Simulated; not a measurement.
# C3H7FGe: vertical energies of changing the electron count

What does it cost to change the electron count of C3H7FGe? The task is vertical energies of changing the electron count, for C3H7FGe.

All numbers are computed with the Python package of the program. Level of theory: PBE0/6-31G*.

### Step 1. The structure

Bond lengths: F1–C2 1.385 Å, C2–C3 1.519 Å, C2–C4 1.521 Å, C3–C4 1.521 Å, C4–Ge5 1.957 Å, C2–H6 1.110 Å, C3–H7 1.111 Å, C3–H8 1.110 Å, C4–H9 1.110 Å, Ge5–H10 1.550 Å, Ge5–H11 1.550 Å, Ge5–H12 1.550 Å. Angles (14 of 24 angles, heavy atoms first): F1–C2–C3 113.0°, F1–C2–C4 115.6°, C3–C2–C4 60.1°, C2–C3–C4 60.0°, C2–C4–C3 59.9°, C2–C4–Ge5 116.0°, C3–C4–Ge5 113.9°, F1–C2–H6 120.5°, C3–C2–H6 115.7°, C4–C2–H6 117.2°, C2–C3–H7 114.3°, C2–C3–H8 113.8°, C4–C3–H7 116.1°, C4–C3–H8 114.4°.

c3h7fge.xyz, read by the script:

```xyz
12

F    -0.21140    1.95480   -0.28470
C    -1.00750    0.83990   -0.48540
C    -1.15150   -0.01980    0.75890
C    -0.29500   -0.50150   -0.40260
Ge    1.62910   -0.43230   -0.05130
H    -1.90460    0.89850   -1.13680
H    -0.60230    0.36290    1.64560
H    -2.13640   -0.52550    0.84320
H    -0.74320   -1.31780   -1.00710
H     1.95780    0.72340    0.92840
H     2.38440   -0.20760   -1.38580
H     2.08040   -1.77490    0.57750
```

### Step 2. The script

Contents of run_ip.py:

```python
# -*- coding: utf-8 -*-
"""Vertical ionisation energy of C3H7FGe."""

import dft as az


def single_point(molecule, charge=0, unpaired=0):
    calc = molecule.calculation().basis(gaussian="6-31G*").functional("pbe0").accuracy("high")
    if charge:
        calc = calc.charge(charge)
    if unpaired:
        calc = calc.spin("collinear", total=unpaired)
    return calc.run(threads=1).report["free_energy_ev"]


def main():
    system = az.Crystal.molecule_from_extxyz("c3h7fge.xyz")

    # delta-SCF style differences, no relaxation
    parent = single_point(system, 0, 0)
    cation = single_point(system, 1, 1)
    print(f"E(N)   = {parent:.5f} eV")
    print(f"E(N-1) = {cation:.5f} eV  (1 unpaired)")
    print(f"vertical ionisation energy {cation - parent:.3f} eV")


if __name__ == "__main__":
    main()
```

### Step 3. The input behind the calls

The engine receives this input (first run):

```yaml
crystal:
  periodic: [false, false, false]
  atoms:
    - { symbol: F, position_ang: [-0.2114, 1.9548, -0.2847] }
    - { symbol: C, position_ang: [-1.0075, 0.8399, -0.4854] }
    - { symbol: C, position_ang: [-1.1515, -0.0198, 0.7589] }
    - { symbol: C, position_ang: [-0.295, -0.5015, -0.4026] }
    - { symbol: Ge, position_ang: [1.6291, -0.4323, -0.0513] }
    - { symbol: H, position_ang: [-1.9046, 0.8985, -1.1368] }
    - { symbol: H, position_ang: [-0.6023, 0.3629, 1.6456] }
    - { symbol: H, position_ang: [-2.1364, -0.5255, 0.8432] }
    - { symbol: H, position_ang: [-0.7432, -1.3178, -1.0071] }
    - { symbol: H, position_ang: [1.9578, 0.7234, 0.9284] }
    - { symbol: H, position_ang: [2.3844, -0.2076, -1.3858] }
    - { symbol: H, position_ang: [2.0804, -1.7749, 0.5775] }
accuracy: high
basis:
  gaussian:
    orbitals: "6-31G*"
hamiltonian:
  xc: pbe0
```

### Step 4. The run

The run is started by

```console
> python run_ip.py
```

The program printed:

```text
E(N)   = -62437.32254 eV
E(N-1) = -62427.47367 eV  (1 unpaired)
vertical ionisation energy 9.849 eV
```

Run time: 60 s. Hardware: 1 thread of Arm Neoverse V2, shared host; peak memory 0.74 GiB.

### Step 5. Inputs of later runs

The engine's inputs for the other runs:

Run 2, against run 1:

```diff
@@ -21,0 +22,4 @@
+magnetization:
+  spin_polarized: true
+  initial_magnetization: 1.0
+total_charge: 1.0
```

### Step 6. The runs side by side

The 2 runs, in the order started:

```
run              system  unpaired or total moment  energy (eV)  <S²>  SCF cycles  CPU time (s)
  1             C3H7FGe                   not set  -62437.3225  0.00          23            12
  2  C3H7FGe, charge +1                         1  -62427.4737  0.75          64            47
```

Totals carry meaning only in balanced differences at one level of theory.

### Step 7. What came out

```
                  quantity     value
vertical ionisation energy  9.849 eV
             runs compared         2
```

**Reading.** The ionisation energy is a difference of two total energies at the neutral geometry. At this unrelaxed geometry removing an electron costs 9.85 eV. The geometry is a force-field or estimated start, not a minimum of this method, and the basis set is short of its limit. All parts are taken at fixed geometry, without zero-point energy. At an unrelaxed start these energies can be a whole eV from those at the minimum, and a small affinity can change sign.
